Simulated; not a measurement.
# NbRu2C3: a trial structure relaxed, part 3 of 3

Aim: relax a trial structure of NbRu2C3 and see where it ends.

DFT PBE, scalar-relativistic, plane waves, PAW. Earlier steps stand in the parts before.

## (6) Full relaxation

The end of the coarse run is made exact in the group found at a tolerance of 0.06 Å and reduced to its primitive cell.

File input.yaml:

```yaml
crystal:
  lattice:
    - [5.1000030158, 0.0, 0.0]
    - [-2.5500015079, 4.416732171, 0.0]
    - [0.0, 0.0, 2.9405090667]
  atoms:
    - { symbol: Nb, position: [0.0, 0.0, 0.0] }
    - { symbol: Ru, position: [0.3333333333, 0.6666666667, 0.0] }
    - { symbol: Ru, position: [0.6666666667, 0.3333333333, 0.0] }
    - { symbol: C, position: [0.5, 0.0, 0.5] }
    - { symbol: C, position: [0.5, 0.5, 0.5] }
    - { symbol: C, position: [0.0, 0.5, 0.5] }
basis:
  ecutwfc: 420
kpoints:
  mp_grid: { grid: [12, 12, 12] }
hamiltonian:
  xc: pbe
scf:
  occupations: { method: gaussian, width: 0.1 }
output:
  forces: true
  stress: true
  eigenvalues: true
relax:
  adjacent_minimum: "off"
  f_tol: 0.01
  max_steps: 80
  cell: { stress_tol: 0.05 }
```

Command:

```bash
$ dft run input.yaml --threads 1 --pin off --max-ram 2560MiB --backend cpu --events-out ev --progress --plain --runs-dir out
```

What it wrote:

```text
Warning: RAYON_NUM_THREADS=1 ignored (pool sized by the plan → 1); use --threads N
Engine: dft, x86_64-unknown-linux-gnu
Pseudopotentials: kind: paw
Pseudopotential: Nb, paw, valence charge 13, recommended cutoff 420 eV (normal), Nb.paw
Pseudopotential: Ru, paw, valence charge 16, recommended cutoff 420 eV (normal), Ru.paw
Pseudopotential: C, paw, valence charge 4, recommended cutoff 420 eV (normal), C.paw
Functional definition: PBE
  parameter kappa = 0.804
  parameter beta = 0.06672455060314922
  exchange = pbe_x(kappa = kappa, mu = beta*pi^2/3)
  correlation = pbe_c(beta = beta)
Crystal: 6 atoms, lattice volume = 66.236 Å³
Basis set: ecut = 420 eV, 1287 PW (Γ), exchange–correlation on 72×72×40 points (8 copies of the dense FFT grid, shifted against one another)
Bands: 35, of which v1, the nominal top of the filled ones, is band 29 counted from 1 (28 counted from 0)
Symmetry: 24 space group operations
Space group: P6/mmm (ITA 191), of the structure as read, at distance tolerance 4.0e-5 Å
k-points: 133 of 1728
Non-local potential: Nb, projectors of the file, l = 0: 3, l = 1: 2, l = 2: 2, l = 3: 1
Non-local potential: Ru, projectors of the file, l = 0: 3, l = 1: 2, l = 2: 2, l = 3: 1
Non-local potential: C, projectors of the file, l = 0: 2, l = 1: 2, l = 2: 1
PAW form: soft (Blöchl's): semilocal exchange-correlation on the pseudo side does not see the compensation charge
PAW one-centre angular grid: Nb, 590 points (default); XC on 64 Gauss nodes
PAW one-centre angular grid: Ru, 590 points (default); XC on 64 Gauss nodes
PAW one-centre angular grid: C, 110 points (default); XC on 64 Gauss nodes
Initial density: superposition of atomic densities (neutral atoms: chi_scale 0, normalization atom), corrected by the library's trained network
Initial wavefunctions: pseudopotential atomic-orbital guess
Functional: x = pbe(κ = 0.804, μ = 0.2195149727645171), c = pbe(β = 0.06672455060314922)
SCF iter   1: F=—  HF=-17055.837396 eV  |F-HF|=—  |Δ(HF+E_count)|=         —  Δρ=1.55e-2  dr2=2.32e-1  ethr=1.77e-3  ⟨swp⟩=5.1  Hψ=16335  notcnv=0
preconditioner: auto → Kerker (q_TF=auto, 2.661 Å⁻¹)  [metal: Δε(μ)=0.006 eV  Ē_g=6.892 eV  σ=0.100 eV  W_gap=0.03  n_scr=26 (ndim 8)  ℏωp=26.2 eV  f_vac=0.000  D(μ)=2.92/eV (n_scr^D=26)]
SCF iter   2: F=—  HF=-17055.820438 eV  |F-HF|=—  |Δ(HF+E_count)|=   1.70e-2  Δρ=8.51e-3  dr2=6.66e-2  ethr=4.07e-4  ⟨swp⟩=1.0  Hψ=5719  notcnv=0
SCF iter   3: F=—  HF=-17055.813307 eV  |F-HF|=—  |Δ(HF+E_count)|=   7.13e-3  Δρ=1.28e-3  dr2=9.75e-4  ethr=1.17e-4  ⟨swp⟩=2.1  Hψ=5505  notcnv=0
SCF iter   4: F=—  HF=-17055.813169 eV  |F-HF|=—  |Δ(HF+E_count)|=   1.38e-4  Δρ=2.50e-4  dr2=3.15e-5  ethr=1.71e-6  ⟨swp⟩=2.2  Hψ=8159  notcnv=0
SCF iter   5: F=—  HF=-17055.813216 eV  |F-HF|=—  |Δ(HF+E_count)|=   4.74e-5  Δρ=7.46e-5  dr2=3.74e-6  ethr=5.52e-8  ⟨swp⟩=2.0  Hψ=6654  notcnv=0  defer=1
SCF iter   6: F=—  HF=-17055.813216 eV  |F-HF|=—  |Δ(HF+E_count)|=   2.04e-7  Δρ=1.28e-5  dr2=1.21e-7  ethr=6.55e-9  ⟨swp⟩=2.2  Hψ=6563  notcnv=0  defer=1
SCF iter   7: F=-17055.813216 eV  HF=-17055.813216 eV  |F-HF|=1.78e-9  |Δ(HF+E_count)|=   8.72e-9  Δρ=3.71e-6  dr2=6.17e-9  ethr=1.75e-10  ⟨swp⟩=8.2  Hψ=18400  notcnv=0
SCF 1 converged in 7 iterations: F = -17055.813216 eV  dr2 = 6.17e-9
relax step   1: F+E_penalty+E_count = -17055.81321605 eV  Δ(F+E_penalty+E_count) = +0.000e0 eV  max|allowed force component| = 1.908e-17 eV/Å  Δτ_max = 0.0000 Å  P = +0.009 GPa  Ω = 66.236 Å³  (7 SCF iters, dr2 threshold 1.00e-7 eV, accepted)
Crystal: 6 atoms, lattice volume = 66.290 Å³
Initial density: handed on by an earlier stage of this run
Initial wavefunctions: those handed on with the density
iter 1 solved again at ethr=3.43e-7 eV; its pass at ethr=3.10e-3 eV (dr2=1.96e-4 eV) is discarded
SCF iter   1: F=—  HF=-17055.813245 eV  |F-HF|=—  |Δ(HF+E_count)|=         —  Δρ=4.33e-4  dr2=1.96e-4  ethr=3.43e-7  ⟨swp⟩=2.7  Hψ=22019  notcnv=0
preconditioner: auto → Kerker (q_TF=auto, 2.660 Å⁻¹)  [metal: Δε(μ)=0.013 eV  Ē_g=6.918 eV  σ=0.100 eV  W_gap=0.07  n_scr=26 (ndim 8)  ℏωp=26.2 eV  f_vac=0.000  D(μ)=2.94/eV (n_scr^D=26)]
SCF iter   2: F=—  HF=-17055.813275 eV  |F-HF|=—  |Δ(HF+E_count)|=   2.99e-5  Δρ=2.21e-4  dr2=5.36e-5  ethr=3.43e-7  ⟨swp⟩=1.0  Hψ=4655  notcnv=0
SCF iter   3: F=—  HF=-17055.813266 eV  |F-HF|=—  |Δ(HF+E_count)|=   9.07e-6  Δρ=4.82e-5  dr2=2.63e-6  ethr=9.41e-8  ⟨swp⟩=1.8  Hψ=6022  notcnv=0
iter 4 did not close the SCF: its close was put off for the readings that it lacked (scf_convergence_deferred on its scf_iter line)
SCF iter   4: F=-17055.813265 eV  HF=-17055.813265 eV  |F-HF|=5.73e-8  |Δ(HF+E_count)|=   5.70e-7  Δρ=1.54e-5  dr2=1.42e-7  ethr=4.62e-9  ⟨swp⟩=2.1  Hψ=6080  notcnv=0
iter 5 did not close the SCF: its close was put off for the readings that it lacked (scf_convergence_deferred on its scf_iter line)
SCF iter   5: F=-17055.813265 eV  HF=-17055.813265 eV  |F-HF|=2.53e-9  |Δ(HF+E_count)|=   2.75e-8  Δρ=3.74e-6  dr2=7.02e-9  ethr=2.49e-10  ⟨swp⟩=2.2  Hψ=7762  notcnv=0
SCF iter   6: F=-17055.813265 eV  HF=-17055.813265 eV  |F-HF|=1.46e-10  |Δ(HF+E_count)|=  4.11e-10  Δρ=6.94e-7  dr2=3.44e-10  ethr=1.23e-11  ⟨swp⟩=1.5  Hψ=13444  notcnv=0
SCF 2 converged in 6 iterations: F = -17055.813265 eV  dr2 = 3.44e-10
relax step   2: F+E_penalty+E_count = -17055.81326522 eV  Δ(F+E_penalty+E_count) = -4.917e-5 eV  max|allowed force component| = 3.681e-17 eV/Å  Δτ_max = 0.0000 Å  P = -0.122 GPa  Ω = 66.290 Å³  energy of the carried Pulay correction = -6.889e-5 eV  (6 SCF iters, dr2 threshold 1.98e-7 eV, accepted)
Crystal: 6 atoms, lattice volume = 66.244 Å³
iter 1 solved again at ethr=1.23e-7 eV; its pass at ethr=3.10e-3 eV (dr2=7.01e-5 eV) is discarded
SCF iter   1: F=—  HF=-17055.813312 eV  |F-HF|=—  |Δ(HF+E_count)|=         —  Δρ=2.48e-4  dr2=6.47e-5  ethr=1.23e-7  ⟨swp⟩=2.1  Hψ=18261  notcnv=0
preconditioner: auto → Kerker (q_TF=auto, 2.661 Å⁻¹)  [metal: Δε(μ)=0.012 eV  Ē_g=6.923 eV  σ=0.100 eV  W_gap=0.06  n_scr=26 (ndim 8)  ℏωp=26.2 eV  f_vac=0.000  D(μ)=2.93/eV (n_scr^D=26)]
SCF iter   2: F=—  HF=-17055.813357 eV  |F-HF|=—  |Δ(HF+E_count)|=   4.43e-5  Δρ=9.06e-5  dr2=9.35e-6  ethr=1.13e-7  ⟨swp⟩=1.2  Hψ=4745  notcnv=0
SCF iter   3: F=—  HF=-17055.813353 eV  |F-HF|=—  |Δ(HF+E_count)|=   3.83e-6  Δρ=1.86e-5  dr2=3.18e-7  ethr=1.64e-8  ⟨swp⟩=1.7  Hψ=5105  notcnv=0
iter 4 did not close the SCF: its close was put off for the readings that it lacked (scf_convergence_deferred on its scf_iter line)
SCF iter   4: F=-17055.813353 eV  HF=-17055.813353 eV  |F-HF|=4.34e-9  |Δ(HF+E_count)|=   6.06e-8  Δρ=3.50e-6  dr2=7.44e-9  ethr=5.58e-10  ⟨swp⟩=2.3  Hψ=6862  notcnv=0
iter 5 did not close the SCF: its close was put off for the readings that it lacked (scf_convergence_deferred on its scf_iter line)
SCF iter   5: F=-17055.813353 eV  HF=-17055.813353 eV  |F-HF|=1.01e-9  |Δ(HF+E_count)|=   1.21e-9  Δρ=1.14e-6  dr2=1.27e-9  ethr=1.31e-11  ⟨swp⟩=2.0  Hψ=7152  notcnv=0
SCF iter   6: F=-17055.813353 eV  HF=-17055.813353 eV  |F-HF|=1.46e-11  |Δ(HF+E_count)|=  1.56e-10  Δρ=2.06e-7  dr2=3.15e-11  ethr=2.24e-12  ⟨swp⟩=1.8  Hψ=11786  notcnv=0
SCF 3 converged in 6 iterations: F = -17055.813353 eV  dr2 = 3.15e-11
relax step   3: F+E_penalty+E_count = -17055.81335268 eV  Δ(F+E_penalty+E_count) = -8.747e-5 eV  max|allowed force component| = 3.681e-17 eV/Å  Δτ_max = 0.0000 Å  P = +0.076 GPa  Ω = 66.244 Å³  energy of the carried Pulay correction = +1.212e-5 eV  (6 SCF iters, dr2 threshold 5.60e-8 eV, accepted)
Crystal: 6 atoms, lattice volume = 66.261 Å³
iter 1 solved again at ethr=2.25e-8 eV; its pass at ethr=3.10e-3 eV (dr2=1.28e-5 eV) is discarded
SCF iter   1: F=—  HF=-17055.813280 eV  |F-HF|=—  |Δ(HF+E_count)|=         —  Δρ=1.06e-4  dr2=1.22e-5  ethr=2.25e-8  ⟨swp⟩=2.6  Hψ=21385  notcnv=0
preconditioner: auto → Kerker (q_TF=auto, 2.661 Å⁻¹)  [metal: Δε(μ)=0.012 eV  Ē_g=6.922 eV  σ=0.100 eV  W_gap=0.07  n_scr=26 (ndim 8)  ℏωp=26.2 eV  f_vac=0.000  D(μ)=2.93/eV (n_scr^D=26)]
SCF iter   2: F=—  HF=-17055.813327 eV  |F-HF|=—  |Δ(HF+E_count)|=   4.68e-5  Δρ=3.70e-5  dr2=1.67e-6  ethr=2.14e-8  ⟨swp⟩=1.5  Hψ=4817  notcnv=0
SCF iter   3: F=—  HF=-17055.813327 eV  |F-HF|=—  |Δ(HF+E_count)|=   2.88e-7  Δρ=1.06e-5  dr2=1.34e-7  ethr=2.92e-9  ⟨swp⟩=1.5  Hψ=4817  notcnv=0
iter 4 did not close the SCF: its close was put off for the readings that it lacked (scf_convergence_deferred on its scf_iter line)
SCF iter   4: F=-17055.813327 eV  HF=-17055.813327 eV  |F-HF|=5.85e-9  |Δ(HF+E_count)|=   2.40e-8  Δρ=3.44e-6  dr2=7.73e-9  ethr=2.35e-10  ⟨swp⟩=2.0  Hψ=5860  notcnv=0
iter 5 did not close the SCF: its close was put off for the readings that it lacked (scf_convergence_deferred on its scf_iter line)
SCF iter   5: F=-17055.813327 eV  HF=-17055.813327 eV  |F-HF|=1.27e-10  |Δ(HF+E_count)|=   1.55e-9  Δρ=5.15e-7  dr2=2.48e-10  ethr=1.36e-11  ⟨swp⟩=2.0  Hψ=8433  notcnv=0
SCF iter   6: F=-17055.813327 eV  HF=-17055.813327 eV  |F-HF|=0.00e0  |Δ(HF+E_count)|=  4.73e-11  Δρ=1.13e-7  dr2=7.67e-12  ethr=1.00e-12  ⟨swp⟩=1.0  Hψ=9974  notcnv=0
SCF 4 converged in 6 iterations: F = -17055.813327 eV  dr2 = 7.67e-12
relax step   4: F+E_penalty+E_count = -17055.81332680 eV  Δ(F+E_penalty+E_count) = +2.588e-5 eV  max|allowed force component| = 3.277e-18 eV/Å  Δτ_max = 0.0000 Å  P = -0.000 GPa  Ω = 66.261 Å³  energy of the carried Pulay correction = -1.849e-5 eV  (6 SCF iters, dr2 threshold 2.78e-8 eV, accepted)
Initial wavefunctions: pseudopotential atomic-orbital guess (no wavefunctions were taken with the density)
iter 1 solved again at ethr=1.78e-7 eV; its pass at ethr=3.10e-3 eV (dr2=1.02e-4 eV) is discarded
SCF iter   1: F=—  HF=-17055.813299 eV  |F-HF|=—  |Δ(HF+E_count)|=         —  Δρ=6.11e-6  dr2=3.70e-9  ethr=1.78e-7  ⟨swp⟩=3.0  Hψ=28740  notcnv=0
eigensolver tolerance schedule: the retry pair's looser diagonalisation over-reported the residual by 27463.17 of it (diagonalisation noise at an unbounded share of the residual, at the tolerance the schedule requests for it); recorded, not acted on — ethr = c·dr2/N_el stays at c = 1.0e-1
SCF iter   2: F=—  HF=-17055.813347 eV  |F-HF|=—  |Δ(HF+E_count)|=   4.74e-5  Δρ=2.99e-6  dr2=9.80e-10  ethr=6.49e-12  ⟨swp⟩=3.4  Hψ=11643  notcnv=0
SCF iter   3: F=—  HF=-17055.813347 eV  |F-HF|=—  |Δ(HF+E_count)|=   2.24e-9  Δρ=1.29e-6  dr2=1.71e-10  ethr=1.72e-12  ⟨swp⟩=2.0  Hψ=5853  notcnv=0
iter 4 did not close the SCF: its close was put off for the readings that it lacked (scf_convergence_deferred on its scf_iter line)
SCF iter   4: F=-17055.813347 eV  HF=-17055.813347 eV  |F-HF|=3.64e-12  |Δ(HF+E_count)|=  5.60e-10  Δρ=9.81e-8  dr2=2.19e-12  ethr=1.00e-12  ⟨swp⟩=2.0  Hψ=6803  notcnv=0
iter 5 did not close the SCF: its close was put off for the readings that it lacked (scf_convergence_deferred on its scf_iter line)
SCF iter   5: F=-17055.813347 eV  HF=-17055.813347 eV  |F-HF|=3.64e-12  |Δ(HF+E_count)|=  7.28e-12  Δρ=1.90e-8  dr2=2.62e-13  ethr=1.00e-12  ⟨swp⟩=1.0  Hψ=4655  notcnv=0
iter 6 did not close the SCF: its close was put off for the readings that it lacked (scf_convergence_deferred on its scf_iter line)
SCF iter   6: F=-17055.813347 eV  HF=-17055.813347 eV  |F-HF|=0.00e0  |Δ(HF+E_count)|=  3.64e-12  Δρ=6.78e-9  dr2=3.72e-14  ethr=1.00e-12  ⟨swp⟩=1.0  Hψ=4655  notcnv=0
iter 7 did not close the SCF: its close was put off for the readings that it lacked (scf_convergence_deferred on its scf_iter line)
SCF iter   7: F=-17055.813347 eV  HF=-17055.813347 eV  |F-HF|=3.64e-12  |Δ(HF+E_count)|=  3.64e-12  Δρ=2.75e-9  dr2=4.75e-15  ethr=1.00e-12  ⟨swp⟩=1.0  Hψ=4655  notcnv=0
SCF iter   8: F=-17055.813347 eV  HF=-17055.813347 eV  |F-HF|=0.00e0  |Δ(HF+E_count)|=  7.28e-12  Δρ=9.22e-10  dr2=5.20e-16  ethr=1.00e-12  ⟨swp⟩=1.7  Hψ=10340  notcnv=0
SCF 5 converged in 8 iterations: F = -17055.813347 eV  dr2 = 5.20e-16
relax step   5: F+E_penalty+E_count = -17055.81334673 eV  Δ(F+E_penalty+E_count) = -1.993e-5 eV  max|allowed force component| = 5.397e-18 eV/Å  Δτ_max = 0.0000 Å  P = +0.001 GPa  Ω = 66.261 Å³  stress off target by 3.34e-3 GPa  SCF on the basis re-selected at this cell (its energy is not comparable with the rows above)  (8 SCF iters)
basis re-selected at this cell: Δ(F+E_penalty+E_count) = -1.993e-5 eV, ΔP = +0.001 GPa vs the last step (what re-selecting the basis moved, of the pressure what is left beyond the Pulay correction that the steps carried, after the strain that the cell walked since its last selection, with what the two solves' SCF thresholds leave and, on support functions, any second-order correction that the steps lacked; it is no measure of the basis error at this ecutwfc). This SCF's stress stands 3.34e-3 GPa from its target on what of the cell is left free (relax.cell.stress_tol is 5.00e-2 GPa) and its largest allowed force component is 5.40e-18 eV/Å (relax.f_tol is 1.00e-2 eV/Å): within both
SCF converged after 8 iterations
Free energy (F): -17055.813347 eV
Harris-Foulkes:  -17055.813347 eV  (|F-HF|=0.00e0)
Internal energy: -17055.798687 eV  (E = F + TS)
E sigma→0 (E₀):  -17055.806017 eV
Entropy (-TS):   -0.014660 eV (-2.443 meV/atom)
Fermi energy:    18.456090 eV
--- Per-component energies (eV) ---
  E_band       = -243.875474
  E_kinetic    = 1678.440054
  E_local      = -4134.489036  (includes V_loc(G=0)·N_el)
  E_nonlocal   = 887.547369
  E_hartree    = 1378.967468
  E_xc         = -697.838845
  E_vxc        = -866.448629  (∫ρ·V_xc dr)
  E_paw        = -10290.004475  (= ΣΔE_a)
  E_vpaw       = -566.859731  (= ΣTr[D̂ρ^β])
  E_aug_tail   = -0.000438  (compensation charges beyond the density's cutoff)
  E_ewald      = -5878.420784
  E_smearing   = -0.014660  (= −TS)
  E_closure    = 0.000000  (closes the sum)
  Σ components = -17055.813347   (vs F -17055.813347, Δ=0.00e0)
--- Forces (eV/Å), atoms counted from 1 ---
  atom   1  Nb    -0.00000000     0.00000000     0.00000000
  atom   2  Ru     0.00000000     0.00000000    -0.00000000
  atom   3  Ru    -0.00000000    -0.00000000     0.00000000
  atom   4  C      0.00000000    -0.00000000     0.00000000
  atom   5  C     -0.00000000     0.00000000     0.00000000
  atom   6  C      0.00000000     0.00000000     0.00000000
  max |Σ_I F_I| component: 2.31e-18 eV/Å
--- Stress (GPa, compression-positive) ---
        0.002746      -0.000000       0.000000
        0.000000       0.002746       0.000000
       -0.000000       0.000000      -0.003342
  P = ⅓ Tr σ = 0.0007 GPa (0.007 kbar)
--- Band table (eV; the first three rows and the last of 133) ---
  k-point 0: bands = ["-55.1800", "-55.1505", "-37.1199", "-25.3155", "-25.2666", "-25.2294", "-25.2294", "-25.0548", "-25.0548", "-13.2238", "-13.2238", "-12.6842", "3.8641", "7.8315", "7.8315", "9.3927", "12.3594", "12.3594", "12.8699", "12.8699", "12.9674", "15.9758", "16.0880", "16.0880", "16.4007", "16.4007", "16.9502", "16.9502", "17.2596", "19.1115", "19.2309", "19.6490", "19.6490", "20.4932", "20.4932"]
  k-point 1: bands = ["-55.1785", "-55.1491", "-37.1150", "-25.3351", "-25.2859", "-25.2270", "-25.2270", "-25.0525", "-25.0525", "-13.2184", "-13.2184", "-12.7329", "3.9948", "7.7766", "7.7766", "9.5856", "12.3253", "12.3253", "12.8132", "12.8132", "12.9538", "15.5466", "15.5466", "16.1737", "16.2040", "16.2040", "17.1860", "17.9816", "17.9816", "19.1061", "19.2820", "19.7421", "19.7421", "20.1079", "20.1079"]
  k-point 2: bands = ["-55.1745", "-55.1450", "-37.1015", "-25.3887", "-25.3384", "-25.2206", "-25.2206", "-25.0463", "-25.0463", "-13.2036", "-13.2036", "-12.8643", "4.3717", "7.6261", "7.6261", "10.1446", "12.1684", "12.1684", "12.6957", "12.6957", "12.8134", "14.8412", "14.8412", "16.4880", "16.4880", "16.4932", "17.3983", "18.7210", "18.7210", "19.0726", "19.4262", "19.9106", "19.9106", "19.9923", "19.9923"]
  k-point 132: bands = ["-55.1431", "-55.1431", "-37.0462", "-25.5767", "-25.5767", "-25.2097", "-25.1082", "-25.1082", "-25.0023", "-13.3799", "-13.1440", "-13.1440", "6.6355", "6.6355", "6.6988", "11.6742", "11.6742", "12.3430", "12.5798", "12.5798", "12.6576", "15.5092", "15.7044", "16.6405", "16.6405", "16.6894", "16.6894", "17.4715", "17.8651", "17.8651", "19.6111", "19.6111", "19.7344", "19.7344", "21.0743"]
--- Relaxed structure (4 steps of the walk, 4 accepted, 1 SCFs on fresh bases) ---
  F+E_penalty+E_count = -17055.81334673 eV   max|allowed force component| = 5.397e-18 eV/Å   (the final SCF, on the basis selected at the relaxed cell)
  cell:  # Å, volume = 66.2611 Å³
    - [5.104288361779026, 1.942090954200152e-33, -5.057528526562895e-34]
    - [-2.552144180889513, 4.420443389541892, -1.8511839210865004e-34]
    - [-2.9160195477296923e-34, -2.9160195477296923e-34, 2.9366857605819816]
  atoms:
    - { symbol: Nb, position: [-4.345333803928214e-36, 8.07663536107841e-36, -9.651670480252554e-86] }
    - { symbol: Ru, position: [0.33333333333333326, 0.6666666666666666, 0.0] }
    - { symbol: Ru, position: [0.6666666666666666, 0.33333333333333326, 0.0] }
    - { symbol: C, position: [0.49999999999999994, 1.210785582249542e-35, 0.49999999999999994] }
    - { symbol: C, position: [0.49999999999999994, 0.49999999999999994, 0.49999999999999994] }
    - { symbol: C, position: [4.5056077288024944e-35, 0.49999999999999994, 0.49999999999999994] }
```

Wall time 55 s (1 thread of AMD EPYC 7B13 (Zen 3), shared host); peak memory 0.59 GiB.

Relaxation path:

| step | energy from step 1 (eV/cell) | largest force component (eV/Å) | pressure (GPa) | volume (Å³) |
| --- | --- | --- | --- | --- |
| 1 | 0.0000 | 0.0000 | 0.01 | 66.24 |
| 2 | 0.0000 | 0.0000 | -0.12 | 66.29 |
| 3 | -0.0001 | 0.0000 | 0.08 | 66.24 |
| 4 | -0.0001 | 0.0000 | 0.00 | 66.26 |
| 5 | -0.0001 | 0.0000 | 0.00 | 66.26 |

Step 1 is the start. Step 5 repeats the geometry before it on a plane-wave basis chosen anew for that cell, so its energy need not be comparable with the rows above.

|  | before | after | change |
| --- | --- | --- | --- |
| a (Å) | 5.100 | 5.104 | +0.1 % |
| b (Å) | 5.100 | 5.104 | +0.1 % |
| c (Å) | 2.941 | 2.937 | -0.1 % |
| volume (Å³/atom) | 11.04 | 11.04 | 0.0 % |
| shortest distance (Å) | 2.081 | 2.080 | 0.0 % |
| space group (0.01 Å) | P6/mmm | P6/mmm | same |

The run keeps the 24 symmetry operations of the start, so it could not have lowered the symmetry.

## (7) A further run, with the input changed

File input.yaml:

```yaml
crystal:
  lattice:
    - [5.1042883618, 0.0, 0.0]
    - [-2.5521441809, 4.4204433895, 0.0]
    - [0.0, 0.0, 2.9366857606]
  atoms:
    - { symbol: Nb, position: [0.0, 0.0, 0.0] }
    - { symbol: Ru, position: [0.3333333333, 0.6666666667, 0.0] }
    - { symbol: Ru, position: [0.6666666667, 0.3333333333, 0.0] }
    - { symbol: C, position: [0.5, 0.0, 0.5] }
    - { symbol: C, position: [0.5, 0.5, 0.5] }
    - { symbol: C, position: [0.0, 0.5, 0.5] }
basis:
  ecutwfc: 420
kpoints:
  mp_grid: { grid: [12, 12, 12] }
hamiltonian:
  xc: pbe
  pseudopotentials: { kind: nc }
scf:
  occupations: { method: gaussian, width: 0.1 }
  max_iter: 60
output:
  forces: true
  eigenvalues: true
  stress: true
magnetization:
  spin_polarized: true
  spin_orbit: true
```

Command:

```bash
$ dft run input.yaml --threads 1 --pin off --max-ram 2560MiB --backend cpu --events-out ev --progress --plain --runs-dir out
```

What it wrote:

```text
Error: 2 input errors — fix all and re-run
  1. inconsistent input (magnetization.spin_orbit, magnetization.noncollinear): true requires noncollinear: true — spin–orbit coupling acts on 2-spinor wavefunctions; set both flags
  2. inconsistent input (magnetization.spin_orbit, hamiltonian.pseudopotentials.kind): true requires a fully-relativistic hamiltonian.pseudopotentials.kind (nc_fr or paw_fr), or kind: all_electron without datasets and paw, which then solves Dirac's equation on LAPW. paw_fr resolves this project's PAW files (source: dft) by j as it reads them
```

Wall time 0.03 s (1 thread of AMD EPYC 7B13 (Zen 3), shared host); peak memory 0.043 GiB.

## (8) What went wrong

The program refused the input before any cycle. The line that matters: «2 input errors — fix all and re-run 1. inconsistent input (magnetization.spin_orbit, magnetization.noncollinear): true requires noncollinear: true — spin–orbit coupling acts on 2-spinor wavefunctions; set both flags»

In the input, magnetization.spin_orbit is true. Spin-orbit coupling needs two-component spinors and fully relativistic potentials, and the input doesn't provide both.

Remedy: delete magnetization.spin_orbit (the default then holds).

## (9) Outcome

What follows sums up all 3 parts. Changes of volume or cell count from the first structure of part 1.

```
                              quantity                                                                       value
symmetry at the end (tolerance 0.05 Å)                                                space group P6/mmm (No. 191)
                     conventional cell  a = 5.104 Å, b = 5.104 Å, c = 2.937 Å, α = 90.00°, β = 90.00°, γ = 120.00°
                                volume                                                               11.04 Å³/atom
              energy over the elements                                                               +1.12 eV/atom
                       gap on the mesh                                                                none (metal)
```

**Reading.** The space group P6/mmm (No. 191) is kept, and the volume per atom shrinks by 19.8 % from the first guess. The formation energy is positive, so the separate elements lie lower. No finished test with a distortion of lower symmetry is shown, so the end may be a saddle point. Other magnetic orders were not searched.
